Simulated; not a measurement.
# CeTe2: the cost of one run

Computed with an electronic-structure code (DFT r²SCAN, scalar-relativistic, plane waves, PAW (the target; the first runs use scalar-relativistic PBE), unless a step's input says otherwise).

## Step 1: The system as given

It takes space group P4/nmm (No. 129, tetragonal). Conventional cell: a = 4.744 Å, b = 4.744 Å, c = 8.363 Å, α = 90.00°, β = 90.00°, γ = 90.00°. Around Ce (site symmetry 4mm) lie 9 Te at 2.93 to 3.71 Å. Te (site symmetry 4mm) is surrounded by 5 Ce at 3.57 to 3.71 Å. Te (site symmetry -4m2) is surrounded by 4 Ce at 2.93 Å and 4 Te at 3.35 Å.

Structure file:

```
CELL_PARAMETERS angstrom
4.74364 0.00000 0.00000
0.00000 4.74364 0.00000
0.00000 0.00000 8.36313
ATOMIC_POSITIONS crystal
Ce 0.50000 0.00000 0.20580
Ce 0.00000 0.50000 0.79420
Te 0.50000 0.00000 0.64970
Te 0.00000 0.50000 0.35030
Te 0.00000 0.00000 0.00000
Te 0.50000 0.50000 0.00000
```

## Step 2: Full relaxation (PBE, 4×4×4 mesh)

Contents of input.yaml:

```yaml
crystal:
  lattice:
    - [4.7436446536, 0.0, 0.0]
    - [0.0, 4.7436446536, 0.0]
    - [0.0, 0.0, 8.3631263162]
  atoms:
    - { symbol: Ce, position: [0.5, 0.0, 0.2058] }
    - { symbol: Ce, position: [0.0, 0.5, 0.7942] }
    - { symbol: Te, position: [0.5, 0.0, 0.6497] }
    - { symbol: Te, position: [0.0, 0.5, 0.3503] }
    - { symbol: Te, position: [0.0, 0.0, 0.0] }
    - { symbol: Te, position: [0.5, 0.5, 0.0] }
basis:
  ecutwfc: 420
  ecutrho_ratio: 4
kpoints:
  mp_grid: { grid: [4, 4, 4] }
hamiltonian:
  xc: pbe
scf:
  occupations: { method: gaussian, width: 0.05 }
output:
  forces: true
  stress: true
  eigenvalues: true
relax:
  f_tol: 0.03
  max_steps: 60
  cell: { stress_tol: 0.3 }
```

Started as:

```console
dft run input.yaml --threads 4 --pin off --max-ram 8192MiB --backend cpu --events-out ev --progress --plain --runs-dir out
```

Q: Estimate wall time and peak memory on 4 threads of AMD EPYC 9B45 (Zen 5), shared host.

About 13 s, with a peak of 0.76 GiB.
